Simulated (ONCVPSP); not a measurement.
**An ONCV potential for rhenium, from input to tests**

Aim: build the potential from the settings below, then test how well it stands in for the atom: other configurations, scattering, ghost states and the plane-wave cutoff that it needs.

Method: ONCVPSP 4.0.1.1 (patched build), PBEsol, scalar-relativistic.

## (1) The atom and the settings

The settings as typed:

```
element                 : rhenium (Re, Z = 75)
type                    : optimised norm-conserving Vanderbilt (ONCV)
frozen core             : [Kr] 4d10 4f14
valence charge          : 15
reference configuration : 5s2 5p6 5d5 6s2
partial waves           : 5s+6s: rc 1.85 bohr, ncon 5, nbas 9, qcut 7.7 1/bohr, 2 projectors; 5p: rc 1.85 bohr, ncon 3, nbas 7, qcut 8.7 1/bohr, 1 projector; 5d: rc 1.85 bohr, ncon 5, nbas 10, qcut 4.8 1/bohr, 2 projectors, debl 3.4 Ha
local potential         : polynomial inside 1.55 bohr (lpopt 4, dvloc0 6 Ha)
core correction         : Teter function, fcfact 2.75, rcfact 1.1
```

The outer shells as boxes (Hund's rule for the drawing; the calculation is spin-unpolarised):

```
[Kr] core
4d [↑↓][↑↓][↑↓][↑↓][↑↓]
4f [↑↓][↑↓][↑↓][↑↓][↑↓][↑↓][↑↓]
5s [↑↓]
5p [↑↓][↑↓][↑↓]
5d [↑ ][↑ ][↑ ][↑ ][↑ ]
6s [↑↓]
```

The nodes and maxima of the atom's own shells, from an earlier all-electron run, set the scale for the radii.

All-electron outer shells of the reference configuration (PBEsol, scalar-relativistic, ld1.x):

| shell | level (eV) | outermost node (bohr) | outermost maximum (bohr) |
| --- | --- | --- | --- |
| 5s | -85.29 | 0.52 | 0.93 |
| 5p | -47.03 | 0.56 | 1.06 |
| 4f | -42.34 | – | 0.41 |
| 6s | -5.98 | 1.24 | 2.57 |
| 5d | -5.40 | 0.62 | 1.43 |
| 6p | -1.29 | 1.48 | 3.61 |

## (2) Generating the potential

Input file Re.dat:

```
# ATOM AND REFERENCE CONFIGURATION
# atsym  z   nc   nv     iexc    psfile
  Re 75.00   10    4  -116133      upf
#
#   n    l    f
    1    0    2.00
    2    0    2.00
    2    1    6.00
    3    0    2.00
    3    1    6.00
    3    2   10.00
    4    0    2.00
    4    1    6.00
    4    2   10.00
    4    3   14.00
    5    0    2.00
    5    1    6.00
    5    2    5.00
    6    0    2.00
#
# PSEUDOPOTENTIAL AND OPTIMIZATION
# lmax
    2
#
#   l,   rc,      ep,       ncon, nbas, qcut
    0    1.85    0.00    5    9    7.70
    1    1.85    0.00    3    7    8.70
    2    1.85    0.00    5   10    4.80
#
# LOCAL POTENTIAL
# lloc, lpopt,  rc(5),   dvloc0
    4    4    1.55    6.00
#
# VANDERBILT-KLEINMAN-BYLANDER PROJECTORs
# l, nproj, debl
    0    2    3.90
    1    1    3.80
    2    2    3.40
#
# MODEL CORE CHARGE
# icmod, fcfact, rcfact
    3    2.75    1.10
#
# LOG DERIVATIVE ANALYSIS
# epsh1, epsh2, depsh
   -5.00    5.00    0.04
#
# OUTPUT GRID
# rlmax, drl
    6.00    0.01
#
# TEST CONFIGURATIONS
# ncnf
    4
# nvcnf
#   n    l    f
    4
    5    0    2.00
    5    1    6.00
    5    2    5.00
    6    0    1.00
#
    4
    5    0    2.00
    5    1    6.00
    5    2    5.00
    6    0    0.00
#
    4
    5    0    2.00
    5    1    6.00
    5    2    4.00
    6    0    0.00
#
    4
    5    0    2.00
    5    1    6.00
    5    2    4.00
    6    0    2.00
#
```

On the command line:

```
$ oncvpsp.x < Re.dat > Re.out
```

The output, Re.out (without the consistency checks and plot data):

```text
ONCVPSP  (Optimized Norm-Conservinng Vanderbilt PSeudopotential)
scalar-relativistic version 4.0.1.1, modified

#   n    l    f        energy (Ha)
    1    0    2.00    -2.6327733E+03
    2    0    2.00    -4.5648140E+02
    2    1    6.00    -3.9837527E+02
    3    0    2.00    -1.0567574E+02
    3    1    6.00    -8.8545952E+01
    3    2   10.00    -6.9129494E+01
    4    0    2.00    -2.2040943E+01
    4    1    6.00    -1.6422504E+01
    4    2   10.00    -9.3772899E+00
    4    3   14.00    -1.5561637E+00
    5    0    2.00    -3.1344368E+00
    5    1    6.00    -1.7283883E+00
    5    2    5.00    -1.9840145E-01
    6    0    2.00    -2.1979029E-01

Reference configufation results
  iterations    30
  all-electron total energy (Ha)   -1.66873825D+04

Begin loop to  construct optimized pseudo wave functions
and semi-local pseudopoentials for all angular momenta

Calculating optimized projector #   1

 for l=   0

    Fraction of norm inside rc  0.978917
    Optimizing pswf for qcut=   7.71 a_B^-1,  ecut=  29.69 Ha
    Residual kinetic energy error=  2.35D-06 Ha

    Energy error per electron        Cutoff
         Ha          eV             Ha
         0.01000     0.27211       16.37
         0.00100     0.02721       21.34
         0.00010     0.00272       24.79
         0.00001     0.00027       27.60

Calculating optimized projector #   2

 for l=   0

    Fraction of norm inside rc  0.102696
    Optimizing pswf for qcut=   7.71 a_B^-1,  ecut=  29.69 Ha
    Residual kinetic energy error=  1.90D-06 Ha

    Energy error per electron        Cutoff
         Ha          eV             Ha
         0.01000     0.27211       13.15
         0.00100     0.02721       19.44
         0.00010     0.00272       23.96
         0.00001     0.00027       27.28

Calculating optimized projector #   1

 for l=   1

    Fraction of norm inside rc  0.925653
    Optimizing pswf for qcut=   8.70 a_B^-1,  ecut=  37.82 Ha
    Residual kinetic energy error=  4.31D-08 Ha

    Energy error per electron        Cutoff
         Ha          eV             Ha
         0.01000     0.27211        9.24
         0.00100     0.02721       20.08
         0.00010     0.00272       25.96
         0.00001     0.00027       30.15

   Wellstate for l =  2  n =  7
     eigenvalue =   3.2016
     asymptotic potential =   3.7016
     half-point radius =  3.2129

Calculating optimized projector #   1

 for l=   2

    Fraction of norm inside rc  0.554038
    Optimizing pswf for qcut=   4.80 a_B^-1,  ecut=  11.52 Ha
    Residual kinetic energy error=  6.73D-03 Ha

    Energy error per electron        Cutoff
         Ha          eV             Ha
         0.01000     0.27211       10.89
         0.00100     0.02721       24.91
         0.00010     0.00272       97.57
         0.00001     0.00027      111.44

Calculating optimized projector #   2

 for l=   2

    Fraction of norm inside rc  0.141397
    Optimizing pswf for qcut=   4.80 a_B^-1,  ecut=  11.52 Ha
    Residual kinetic energy error=  2.58D-02 Ha

    Energy error per electron        Cutoff
         Ha          eV             Ha
         0.01000     0.27211       13.17
         0.00100     0.02721       23.98
         0.00010     0.00272       45.88
         0.00001     0.00027       94.67

Construct Vanderbilt / Kleinmman-Bylander projectors

B matrix Hermiticity error, ll=   0
   1   2    4.1707E-04

  Orthonormal projector coefficients -1.8563E+01 -3.4087E+00

B matrix Hermiticity error, ll=   2
   1   2   -3.5971E-04

  Orthonormal projector coefficients -3.5304E+00 -1.2770E+00

Model core correction analysis
  based on d2Exc/dn_idn_j

d2excae - all-electron derivatives

   -2.811678D-02   -2.456001D-02   -1.121933D-02   -1.683437D-03
   -2.456004D-02   -2.448967D-02   -1.464271D-02   -2.666980D-03
   -1.121939D-02   -1.464273D-02   -1.755340D-02   -1.203430D-02
   -1.683427D-03   -2.666860D-03   -1.203236D-02   -2.372784D-02

d2excps - pseudofunction derivatives with no core correction

   -5.270627D-02   -3.427880D-02   -1.334707D-02   -3.352369D-03
   -3.427955D-02   -3.228523D-02   -1.701138D-02   -3.555547D-03
   -1.334724D-02   -1.701154D-02   -1.871700D-02   -1.223837D-02
   -3.352891D-03   -3.555485D-03   -1.223642D-02   -2.386581D-02

rms 2nd derivative error    7.429764E-03

rmatch, rhocmatch    0.9177   11.1197

Teter function model core charge with specified parameters

d2excps - pseudofunction derivatives with core correction

   -3.792151D-02   -2.907856D-02   -1.246701D-02   -2.459964D-03
   -2.907859D-02   -2.950960D-02   -1.648142D-02   -3.174834D-03
   -1.246713D-02   -1.648154D-02   -1.865824D-02   -1.216076D-02
   -2.460006D-03   -3.174736D-03   -1.215881D-02   -2.380972D-02

rms 2nd derivative error    3.307415E-03

Pseudoatom total energy  -79.678527

Diagnostic tests using Vanderbilt-Kleinman-Bylander pseudopotentials
  1 or more projectors used as specified by nproj input data

   l    rcore       rmatch      e in        delta e   norm test  slope test

   0   1.8589869   1.9154298  -3.1344368   0.0025579   0.9923917   0.9929167
   0   1.8589869   1.9154298  -0.2197903   0.0000063   1.0000834   1.0000460

   1   1.8589869   1.9154298  -1.7283883  -0.0000031   0.9999960   0.9999966

   2   1.8589869   1.9154298  -0.1984014  -0.0000016   1.0000663   1.0000668
   2   1.8589869   1.9154298   3.2015986   0.0000747   1.0002717   1.0002717

 Testing for bound ghosts
   n   l    E NL Schr. Eq   E Basis Diag.   E Cutoff

       0                       -3.270996    101.79  WARNING - GHOST(-)
   1   0       -3.131879       -3.131863    101.79
   2   0       -0.219784       -0.195879    101.79

   2   1       -1.728391       -1.728355     45.24

   3   2       -0.198403       -0.194805    160.27

 Testing for highly-localized positive-energy ghosts
       l    <radius>/rc     E Basis Diag.   E Cutoff

Test configuration 0

   n   l     f        eae           eps        diff
   1   0  2.0000-2632.77327382
   2   0  2.0000 -456.48140006
   2   1  6.0000 -398.37526985
   3   0  2.0000 -105.67574444
   3   1  6.0000  -88.54595182
   3   2 10.0000  -69.12949373
   4   0  2.0000  -22.04094330
   4   1  6.0000  -16.42250364
   4   2 10.0000   -9.37728986
   4   3 14.0000   -1.55616369
   5   0  2.0000   -3.13443680   -3.13187885    2.56D-03
   5   1  6.0000   -1.72838830   -1.72839135   -3.05D-06
   5   2  5.0000   -0.19840145   -0.19840307   -1.62D-06
   6   0  2.0000   -0.21979029   -0.21978396    6.33D-06

    Total energies and differences
      AE_ref= -1.66873825D+04  AE_tst= -1.66873825D+04  dif=  0.00D+00
      PS_ref= -7.96785266D+01  PS_tst= -7.96785266D+01  dif= -5.83D-13
      PSP excitation error=  5.83D-13

Test configuration 1

   n   l     f        eae           eps        diff
   1   0  2.0000-2633.06096164
   2   0  2.0000 -456.76697682
   2   1  6.0000 -398.66090924
   3   0  2.0000 -105.96163718
   3   1  6.0000  -88.83184712
   3   2 10.0000  -69.41522810
   4   0  2.0000  -22.32698206
   4   1  6.0000  -16.70850695
   4   2 10.0000   -9.66318021
   4   3 14.0000   -1.84202945
   5   0  2.0000   -3.42070471   -3.44434689   -2.36D-02
   5   1  6.0000   -2.01558219   -2.02561479   -1.00D-02
   5   2  5.0000   -0.47732591   -0.47590577    1.42D-03
   6   0  1.0000   -0.46779349   -0.46994350   -2.15D-03

    Total energies and differences
      AE_ref= -1.66873825D+04  AE_tst= -1.66870410D+04  dif=  3.42D-01
      PS_ref= -7.96785266D+01  PS_tst= -7.93294242D+01  dif=  3.49D-01
      PSP excitation error= -7.59D-03

Test configuration 2

   n   l     f        eae           eps        diff
   1   0  2.0000-2633.38886890
   2   0  2.0000 -457.09201670
   2   1  6.0000 -398.98604385
   3   0  2.0000 -106.28677666
   3   1  6.0000  -89.15699144
   3   2 10.0000  -69.74020279
   4   0  2.0000  -22.65221654
   4   1  6.0000  -17.03369353
   4   2 10.0000   -9.98821076
   4   3 14.0000   -2.16689265
   5   0  2.0000   -3.74530293   -3.77101477   -2.57D-02
   5   1  6.0000   -2.34027928   -2.35163263   -1.14D-02
   5   2  5.0000   -0.78814568   -0.78700763    1.14D-03

    Total energies and differences
      AE_ref= -1.66873825D+04  AE_tst= -1.66864403D+04  dif=  9.42D-01
      PS_ref= -7.96785266D+01  PS_tst= -7.87260536D+01  dif=  9.52D-01
      PSP excitation error= -1.03D-02

Test configuration 3

   n   l     f        eae           eps        diff
   1   0  2.0000-2633.88196057
   2   0  2.0000 -457.58693266
   2   1  6.0000 -399.48097389
   3   0  2.0000 -106.77896430
   3   1  6.0000  -89.64918747
   3   2 10.0000  -70.23290209
   4   0  2.0000  -23.14361721
   4   1  6.0000  -17.52513951
   4   2 10.0000  -10.47974135
   4   3 14.0000   -2.65739044
   5   0  2.0000   -4.22898858   -4.25567563   -2.67D-02
   5   1  6.0000   -2.81395529   -2.82627761   -1.23D-02
   5   2  4.0000   -1.21597007   -1.21507114    8.99D-04

    Total energies and differences
      AE_ref= -1.66873825D+04  AE_tst= -1.66854423D+04  dif=  1.94D+00
      PS_ref= -7.96785266D+01  PS_tst= -7.77289076D+01  dif=  1.95D+00
      PSP excitation error= -9.42D-03

Test configuration 4

   n   l     f        eae           eps        diff
   1   0  2.0000-2633.16737780
   2   0  2.0000 -456.87810920
   2   1  6.0000 -398.77192233
   3   0  2.0000 -106.07099085
   3   1  6.0000  -88.94119934
   3   2 10.0000  -69.52510056
   4   0  2.0000  -22.43585593
   4   1  6.0000  -16.81748592
   4   2 10.0000   -9.77242569
   4   3 14.0000   -1.95083826
   5   0  2.0000   -3.52556695   -3.54689422   -2.13D-02
   5   1  6.0000   -2.11310674   -2.12202665   -8.92D-03
   5   2  4.0000   -0.54772517   -0.54610377    1.62D-03
   6   0  2.0000   -0.50468225   -0.50641820   -1.74D-03

    Total energies and differences
      AE_ref= -1.66873825D+04  AE_tst= -1.66870149D+04  dif=  3.68D-01
      PS_ref= -7.96785266D+01  PS_tst= -7.93069843D+01  dif=  3.72D-01
      PSP excitation error= -3.97D-03
```

Run time: 6.8 s. Hardware: 1 thread of Neoverse-N1, shared host.

Partial waves on a coarse radial grid (AE all-electron, PS pseudo):

| r (bohr) | 5p AE | 5p PS |
| --- | --- | --- |
| 0.093 | 0.1435 | 0.0180 |
| 0.185 | 0.2523 | 0.0701 |
| 0.278 | -0.3220 | 0.1545 |
| 0.370 | -0.5564 | 0.2644 |
| 0.463 | -0.3799 | 0.3945 |
| 0.555 | -0.0188 | 0.5326 |
| 0.648 | 0.3596 | 0.6707 |
| 0.740 | 0.6649 | 0.7947 |
| 0.833 | 0.8796 | 0.8972 |
| 0.925 | 1.0042 | 0.9689 |
| 1.018 | 1.0573 | 1.0073 |
| 1.110 | 1.0560 | 1.0118 |
| 1.203 | 1.0170 | 0.9860 |
| 1.295 | 0.9548 | 0.9365 |
| 1.388 | 0.8783 | 0.8695 |
| 1.480 | 0.7968 | 0.7934 |
| 1.573 | 0.7137 | 0.7128 |
| 1.665 | 0.6342 | 0.6341 |
| 1.758 | 0.5586 | 0.5586 |
| 1.850 | 0.4898 | 0.4898 |
| 1.943 | 0.4267 | 0.4267 |
| 2.035 | 0.3708 | 0.3708 |
| 2.128 | 0.3207 | 0.3207 |
| 2.220 | 0.2770 | 0.2770 |
| 2.313 | 0.2382 | 0.2382 |
| 2.405 | 0.2048 | 0.2048 |

Densities times 4π (e/bohr³); a dash where the program caps the true core:

| r (bohr) | pseudo valence | true core | model core |
| --- | --- | --- | --- |
| 0.093 | 10.31 | – | 29.77 |
| 0.278 | 9.879 | – | 24.02 |
| 0.463 | 10.09 | – | 15.5 |
| 0.648 | 10.99 | – | 7.838 |
| 0.833 | 11.19 | 20.94 | 2.984 |
| 1.018 | 9.743 | 5.477 | 0.7922 |
| 1.203 | 7.156 | 1.64 | 0.1233 |
| 1.388 | 4.544 | 0.5442 | 0.006089 |
| 1.573 | 2.726 | 0.1933 | 0.0002634 |
| 1.758 | 1.675 | 0.07217 | 0.0004973 |
| 1.943 | 1.079 | 0.02793 | 3.135e-05 |
| 2.128 | 0.7301 | 0.01112 | 2.054e-05 |
| 2.313 | 0.5143 | 0.004536 | 1.909e-05 |

## (3) Transferability, from the output's test configurations

The tests as a table, with energies relative to 5s2 5p6 5d5 6s2.

```tsv
valence configuration	charge	ΔE all-electron (eV)	error AE − PS (meV)
5s2 5p6 5d5 6s1	+1	9.293	-207
5s2 5p6 5d5 6s0	+2	25.638	-280
5s2 5p6 5d4 6s0	+3	52.796	-256
5s2 5p6 5d4 6s2	+1	10.002	-108
```

## (4) Scattering by logarithmic derivatives

Taken from the files of the generation run. The phase is arctan(r·R′/R) of the radial function R, unwrapped, with energies in Ha. A pole is an energy at which the radial function vanishes at the test radius. The pseudo phase is shifted by a multiple of π to meet the all-electron one at the reference energy. Levels narrower than the energy grid can be missing from the poles. Where the grid stepped over a known ghost or core level, its pole and its step of π were put in at the level's energy. The last column is the largest difference on the grid between −0.5 and +0.5 Ha.

| channel | radius (bohr) | reference (Ha) | poles AE | poles PS | window around the reference with phases within 0.05 rad (Ha) | largest difference near zero (rad) |
| --- | --- | --- | --- | --- | --- | --- |
| s | 1.88 | -0.22 | -2.95, 4.38 | -3.27, -2.94, 4.53 | above -3.3 | 0.001 |
| p | 1.88 | -1.73 | -1.31 | -1.31 | below 1.3 | 0.006 |
| d | 1.88 | -0.20 | 0.96 | 0.96 | the whole range | 0.000 |

Phases (rad) along the scan:

| E (Ha) | p AE | p PS | s AE | s PS |
| --- | --- | --- | --- | --- |
| -4.96 | 1.329 | 1.329 | 1.302 | 4.443 |
| -4.48 | 1.304 | 1.304 | 1.258 | 4.399 |
| -4.00 | 1.270 | 1.270 | 1.165 | 4.304 |
| -3.52 | 1.216 | 1.216 | 0.665 | 3.796 |
| -3.04 | 1.115 | 1.116 | -1.496 | -1.492 |
| -2.56 | 0.837 | 0.838 | -1.723 | -1.720 |
| -2.08 | -0.530 | -0.529 | -1.817 | -1.815 |
| -1.60 | -1.422 | -1.422 | -1.902 | -1.901 |
| -1.12 | -1.631 | -1.631 | -2.012 | -2.011 |
| -0.64 | -1.744 | -1.743 | -2.193 | -2.192 |
| -0.16 | -1.846 | -1.843 | -2.560 | -2.560 |
| 0.32 | -1.977 | -1.971 | -3.281 | -3.280 |
| 0.80 | -2.204 | -2.188 | -3.951 | -3.948 |
| 1.28 | -2.706 | -2.662 | -4.274 | -4.270 |
| 1.76 | -3.571 | -3.513 | -4.434 | -4.430 |
| 2.24 | -4.116 | -4.087 | -4.527 | -4.523 |
| 2.72 | -4.352 | -4.337 | -4.588 | -4.584 |
| 3.20 | -4.474 | -4.464 | -4.634 | -4.628 |
| 3.68 | -4.548 | -4.541 | -4.669 | -4.663 |
| 4.16 | -4.599 | -4.593 | -4.700 | -4.692 |
| 4.64 | -4.637 | -4.633 | -4.727 | -4.718 |

## (5) Convergence and ghost test

From the same output: the cutoffs (Ha) at which the residual kinetic energy of the hardest occupied pseudo-wave falls to 1 and 0.1 mHa per electron are 25 Ha and 98 Ha.

The program's own ghost test: GHOST(-) flagged for s at -89.0 eV; no localised positive-energy state flagged.

Cutoff (Ha) at which the first wave of each channel reaches a given error (Ha per electron):

| error | s | p | d |
| --- | --- | --- | --- |
| 1.0e-02 | 16.4 | 9.2 | 10.9 |
| 3.2e-03 | 18.9 | 13.7 | 13.2 |
| 1.0e-03 | 21.3 | 20.1 | 24.9 |
| 3.2e-04 | 23.1 | 23.4 | 65.7 |
| 1.0e-04 | 24.8 | 26.0 | 97.6 |
| 3.2e-05 | 26.2 | 28.3 | 105.7 |
| 1.0e-05 | 27.6 | 30.2 | 111.4 |

## (6) What came out

| quantity | value |
| --- | --- |
| cutoffs for 1 and 0.1 mHa per electron, occupied waves | 25 Ha and 98 Ha |
| bound ghosts | s at -89.01 eV |
| GHOST(+) flags | none at low energy |
| largest miss of a reference level | 70 meV (5s) |
| largest test error (AE − PS) | -280 meV, for 5s2 5p6 5d5 6s0 |
| largest phase difference near zero energy, channels read | 0.006 rad |
| rms error of d²Exc/dn², without and with the model core | 7.43 and 3.31 mHa |

In words: It has a bound ghost (s), a state that the atom doesn't have, and that rules the file out. Already in the reference configuration the 5s level is off by 70 meV. The worst unpolarised test, 5s2 5p6 5d5 6s0, is off by 280 meV on 25.6 eV; by total energies transferability rates as poor. By its cutoff, 25 Ha for the looser tolerance, it is of middling hardness. The tighter tolerance needs 98 Ha, and converged work needs a cutoff nearer that. At the looser tolerance the 5d wave is the slowest; 5s needs 21 Ha. Near zero energy the phases of the channels with partial waves agree within 0.006 rad. The pseudo curves have a pole with no partner nearby in the atom's: s at -3.27 Ha. 
